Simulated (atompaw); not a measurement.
# A PAW (atompaw) potential for Tb, from input to tests

Aim: build the potential from the settings below, then test how well it stands in for the atom: scattering, ghost states and the plane-wave cutoff that it needs.

The numbers are computed with atompaw 4.2.0.5 (PBE, scalar-relativistic, spin-unpolarised reference atom).

**1. Settings**

The settings as typed:

```json
{
 "element": "terbium (Tb, Z = 65)",
 "type": "PAW",
 "frozen core": "[Kr] 4d10",
 "valence charge": "19",
 "reference configuration": "4f9 5s2 5p6 5d0 6s2 6p0",
 "partial waves": "5s (bound): rc 2.35 bohr; 6s (bound): rc 2.50 bohr; 5p (bound): rc 2.50 bohr; 6p (bound, empty): rc 2.40 bohr; 5d (bound, empty): rc 2.50 bohr; 5d channel at 3.1 Ry: rc 2.50 bohr; 4f (bound): rc 1.10 bohr; 4f channel at 0.1 Ry: rc 1.10 bohr",
 "local potential": "troulliermartins scheme with l = 4 at 0 Ry, radius 1.75 bohr",
 "core correction": "smooth core density matched at 1.40 bohr",
 "augmentation charge": "besselshape compensation charge, radius 2.15 bohr; PAW radius 2.50 bohr; waves and projectors: custom polynom vanderbiltortho"
}
```

**2. Generating the potential**

File Tb.input:

```
Tb 65
GGA-PBE scalarrelativistic loggrid 2001 logderivrange -5 5 251
6 6 5 4 0 0
6 1 0
5 2 0
4 3 9
0 0 0
c
c
c
c
v
v
c
c
c
v
v
c
c
v
v
3
2.50 2.15 1.75 1.40
n
n
y
3.1
n
y
0.1
n
custom polynom vanderbiltortho besselshape
4 0 troulliermartins
2.35
2.50
2.50
2.40
2.50
2.50
1.10
1.10
PWSCFOUT
UPFDX 0.0125d0 UPFXMIN -7.d0 UPFZMESH 65.d0
END
```

On the command line:

```sh
$ atompaw < Tb.input > Tb.log
```

Output in the file Tb (summary file):

```text
 Completed calculations for Tb (AE)

 Exchange-correlation type: GGA, Perdew-Burke-Ernzerhof

 Radial integration grid is logarithmic 
 r0 =   1.0423744E-04 h =   6.7754336E-03   n =      2001 rmax =   8.0000000E+01

 Scalar relativistic calculation

 AEatom converged in  58 iterations
   nz     =  65.00
   delta  =       9.145073385115E-16

 All Electron Orbital energies:         
  n  l      occupancy      energy
  1  0      2.0000000E+00 -3.8118062E+03
  2  0      2.0000000E+00 -6.3187098E+02
  3  0      2.0000000E+00 -1.4014536E+02
  4  0      2.0000000E+00 -2.7755876E+01
  5  0      2.0000000E+00 -3.4901363E+00
  6  0      2.0000000E+00 -2.7233835E-01
  2  1      6.0000000E+00 -5.6142856E+02
  3  1      6.0000000E+00 -1.1842544E+02
  4  1      6.0000000E+00 -2.0606711E+01
  5  1      6.0000000E+00 -1.8250620E+00
  6  1      0.0000000E+00 -8.6159048E-02
  3  2      1.0000000E+01 -9.0144457E+01
  4  2      1.0000000E+01 -1.0798504E+01
  5  2      0.0000000E+00 -9.5636024E-02
  4  3      9.0000000E+00 -2.2280400E-01

 Total energy
   Total                    :   -23417.88200940418756

 ---
 Completed calculations for Tb (SC)

 Exchange-correlation type: GGA, Perdew-Burke-Ernzerhof

 Radial integration grid is logarithmic 
 r0 =   1.0423744E-04 h =   6.7754336E-03   n =      2001 rmax =   8.0000000E+01

 Scalar relativistic calculation

 SCatom converged in   3 iterations
   nz     =  65.00
   delta  =       8.711775967900E-17

 Valence Electron Orbital energies:         
  n  l      occupancy      energy
   5  0      2.0000000E+00 -3.4901363E+00
   6  0      2.0000000E+00 -2.7233835E-01
   5  1      6.0000000E+00 -1.8250620E+00
   6  1      0.0000000E+00 -8.6159043E-02
   5  2      0.0000000E+00 -9.5636020E-02
   4  3      9.0000000E+00 -2.2280400E-01

 Total energy
   Total                    :   -23417.88200940626120
   Valence                  :     -728.45692943277641

 PAW parameters: 
       lmax =            3
         rc =    2.5086376480703998     
        irc =         1490
   rc_shape =    2.1612216026583058     
    rc_vloc =    1.7517650949750698     
    rc_core =    1.4007666422979317     
   Vloc: Norm-conserving Troullier-Martins with l= 4;e=   0.0000E+00
   Projector type: polynomial pseudization + Vanderbilt ortho.
   Bessel compensation charge shape zeroed at   2.1612E+00

 Number of basis functions     8
 No.   n  nodes  l      Energy         Cp coeff         Occ
  1    5    4    0   -0.3490136E+01  0.1451352E+01  0.2000000E+01
  2    6    5    0   -0.2723384E+00  0.2268885E+02  0.2000000E+01
  3    5    3    1   -0.1825062E+01  0.2130708E+02  0.6000000E+01
  4    6    4    1   -0.8615904E-01  0.4140347E+03  0.0000000E+00
  5    5    2    2   -0.9563602E-01  0.8075238E+01  0.0000000E+00
  6  999    3    2    0.3100000E+01  0.1096127E+01  0.0000000E+00
  7    4    0    3   -0.2228040E+00  0.7994525E+03  0.9000000E+01
  8  999    1    3    0.1000000E+00  0.2900749E+03  0.0000000E+00

 Eigenvalues of overlap operator (in the basis of projectors):
    1        6.95301451E-01
    2        9.34101846E-01
    3        2.00444984E+00
    4        4.07470068E+00
    5        6.73890751E+01
    6        7.94458785E+01
    7        3.69294481E+03
    8        7.56193545E+03

 Orbital leakage outside PAW augmentation regions
   orb  is_core?  %out_of_sphere
   1 0    T           0.00
   2 0    T           0.00
   3 0    T          -0.00
   4 0    T           0.00
   5 0    F           1.56
   6 0    F          89.85
   2 1    T           0.00
   3 1    T          -0.00
   4 1    T           0.00
   5 1    F           6.55
   6 1    F          97.25
   3 2    T           0.00
   4 2    T           0.00
   5 2    F          63.74
   4 3    F           2.21

 Summary of PAW energies
   Total valence energy     :   -728.45692848886711
   Smooth energy            :     62.54413655282289
   One center               :   -791.00106504169003
   Smooth kinetic           :    103.52986187730707
   Vloc energy              :    -36.94227713839833
   Smooth exch-corr         :    -19.49238819226869
   One-center xc            :   -492.24308708015553
```

Wall time 18 s (1 thread of Intel Xeon 6975P-C, shared host).

Partial waves on a coarse radial grid (AE all-electron, PS pseudo):

```csv
r (bohr),6s AE,6s PS,5d AE,5d PS
0.096,0.0174,-0.0406,0.1142,0.0003
0.192,-0.0992,-0.0798,0.0966,0.0020
0.288,0.0309,-0.1163,-0.0590,0.0068
0.385,0.1399,-0.1490,-0.1792,0.0158
0.481,0.1341,-0.1761,-0.2121,0.0299
0.577,0.0531,-0.1970,-0.1763,0.0498
0.673,-0.0502,-0.2110,-0.1014,0.0756
0.769,-0.1415,-0.2174,-0.0106,0.1071
0.865,-0.2058,-0.2159,0.0819,0.1438
0.962,-0.2400,-0.2063,0.1692,0.1851
1.058,-0.2462,-0.1889,0.2461,0.2290
1.154,-0.2298,-0.1642,0.3122,0.2743
1.250,-0.1963,-0.1327,0.3677,0.3196
1.346,-0.1508,-0.0953,0.4132,0.3631
1.442,-0.0976,-0.0529,0.4498,0.4035
1.538,-0.0402,-0.0068,0.4785,0.4396
1.635,0.0193,0.0425,0.5006,0.4707
1.731,0.0777,0.0926,0.5167,0.4956
1.827,0.1341,0.1428,0.5280,0.5144
1.923,0.1875,0.1921,0.5354,0.5276
2.019,0.2373,0.2394,0.5394,0.5356
2.115,0.2831,0.2838,0.5408,0.5392
2.212,0.3251,0.3253,0.5400,0.5395
2.308,0.3625,0.3625,0.5374,0.5373
2.404,0.3958,0.3958,0.5334,0.5334
2.500,0.4251,0.4251,0.5283,0.5283
```

**3. Does it scatter like the atom?**

Taken from the files of the generation run. The phase is arctan(r·u′/u) with u = r·R, unwrapped, with energies in Ry. A pole is an energy at which the radial function vanishes at the test radius. The pseudo phase is shifted by a multiple of π to meet the all-electron one at the reference energy. Levels narrower than the energy grid can be missing from the poles. The last column is the largest difference on the grid between −1 and +1 Ry.

| channel | radius (bohr) | reference (Ry) | poles AE | poles PS | window around the reference with phases within 0.05 rad (Ry) | largest difference near zero (rad) |
| --- | --- | --- | --- | --- | --- | --- |
| s | 2.51 | -0.27 | -3.32, 4.64 | -3.32, 2.81 | below 2.0 | 0.034 |
| p | 2.51 | -0.09 | -1.41 | -1.41, 2.33 | below 1.4 | 0.007 |
| d | 2.51 | -0.10 | 1.37 | 1.37 | the whole range | 0.000 |
| f | 2.51 | -0.22 | -0.15, 4.86 | -0.15, 4.87 | the whole range | 0.000 |

Phases (rad) along the scan:

```csv
E (Ry),s AE,s PS,p AE,p PS
-5.00,1.340,1.340,1.365,1.364
-4.52,1.303,1.302,1.347,1.347
-4.04,1.200,1.199,1.325,1.324
-3.56,-1.006,-1.006,1.290,1.290
-3.08,-1.675,-1.675,1.231,1.230
-2.60,-1.754,-1.755,1.083,1.082
-2.12,-1.803,-1.804,0.079,0.078
-1.64,-1.851,-1.851,-1.443,-1.443
-1.16,-1.910,-1.910,-1.643,-1.643
-0.68,-1.996,-1.996,-1.729,-1.729
-0.20,-2.143,-2.143,-1.795,-1.795
0.28,-2.442,-2.444,-1.866,-1.867
0.76,-3.109,-3.130,-1.963,-1.965
1.24,-3.885,-3.925,-2.125,-2.146
1.72,-4.266,-4.311,-2.464,-2.671
2.20,-4.442,-4.500,-3.213,-4.371
2.68,-4.540,-4.651,-3.957,-5.522
3.16,-4.602,-6.393,-4.291,-6.876
3.64,-4.647,-7.677,-4.448,-7.366
4.12,-4.681,-7.762,-4.537,-7.549
4.60,-4.710,-7.806,-4.594,-7.644
```

**4. Plane-wave convergence, by spherical Bessel functions**

A separate test, outside the generator: the pseudo-atom's Hamiltonian at the reference potential is diagonalised in spherical Bessel functions j_l(qr) that vanish at 20 bohr, with q² up to the cutoff.

All-electron valence levels (Ry): 5s -3.4901, 6s -0.2723, 5p -1.8251, 6p -0.0862, 5d -0.0956, 4f -0.2228. The lowest levels of each channel (Ry) by cutoff; the last column sums, over occupied levels, occupation times the distance from the level at 400 Ry. A positive value at high cutoff is not a bound level.

```csv
cutoff (Ry),s #1,s #2,p #1,p #2,d #1,f #1,Σ f·Δε (mRy)
8,-3.4849,-0.2720,-1.7943,-0.0830,-0.0760,0.0939,3045.5
15,-3.4897,-0.2723,-1.8243,-0.0861,-0.0954,0.0938,2855.0
25,-3.4901,-0.2723,-1.8250,-0.0861,-0.0956,0.0938,2849.9
40,-3.4901,-0.2723,-1.8251,-0.0861,-0.0956,0.0938,2849.5
55,-3.4901,-0.2723,-1.8251,-0.0861,-0.0956,0.0937,2848.6
80,-3.4901,-0.2723,-1.8251,-0.0861,-0.0956,-0.1813,373.5
110,-3.4901,-0.2723,-1.8251,-0.0861,-0.0956,-0.2149,70.6
160,-3.4901,-0.2723,-1.8251,-0.0861,-0.0956,-0.2217,10.3
180,-3.4901,-0.2723,-1.8251,-0.0861,-0.0956,-0.2222,5.5
230,-3.4901,-0.2723,-1.8251,-0.0861,-0.0956,-0.2225,2.8
260,-3.4901,-0.2723,-1.8251,-0.0861,-0.0956,-0.2227,0.9
350,-3.4901,-0.2723,-1.8251,-0.0861,-0.0956,-0.2228,0.2
400,-3.4901,-0.2723,-1.8251,-0.0861,-0.0956,-0.2228,0.0
```

The sum stays within 10 mRy from 180 Ry and within 1 mRy from 260 Ry. The sum leaves out empty levels, which can need more. Ghost test: no level below the all-electron spectrum of its channel (s, p, d, f tested).

**5. Results**

| quantity | value |
| --- | --- |
| cutoffs for 10 and 1 mRy, occupied levels | 180 Ry and 260 Ry |
| bound ghosts | none found |
| largest phase difference near zero energy, channels read | 0.034 rad |
| lowest eigenvalue of the overlap (Bessel basis) | 0.736 (s) |
| share of valence orbitals outside the PAW sphere | 5s 2 %, 6s 90 %, 5p 7 %, 6p 97 %, 5d 64 %, 4f 2 % |
| UPF file | written |

In words: It counts as very hard, with 180 Ry needed at the looser tolerance. The slowest occupied level is 4f: taken alone it needs 180 Ry to come within 1 mRy, against 15 Ry for 5p. No bound ghost shows below the valence levels. Of the channels read, s scatters worst near zero energy, by up to 0.03 rad.
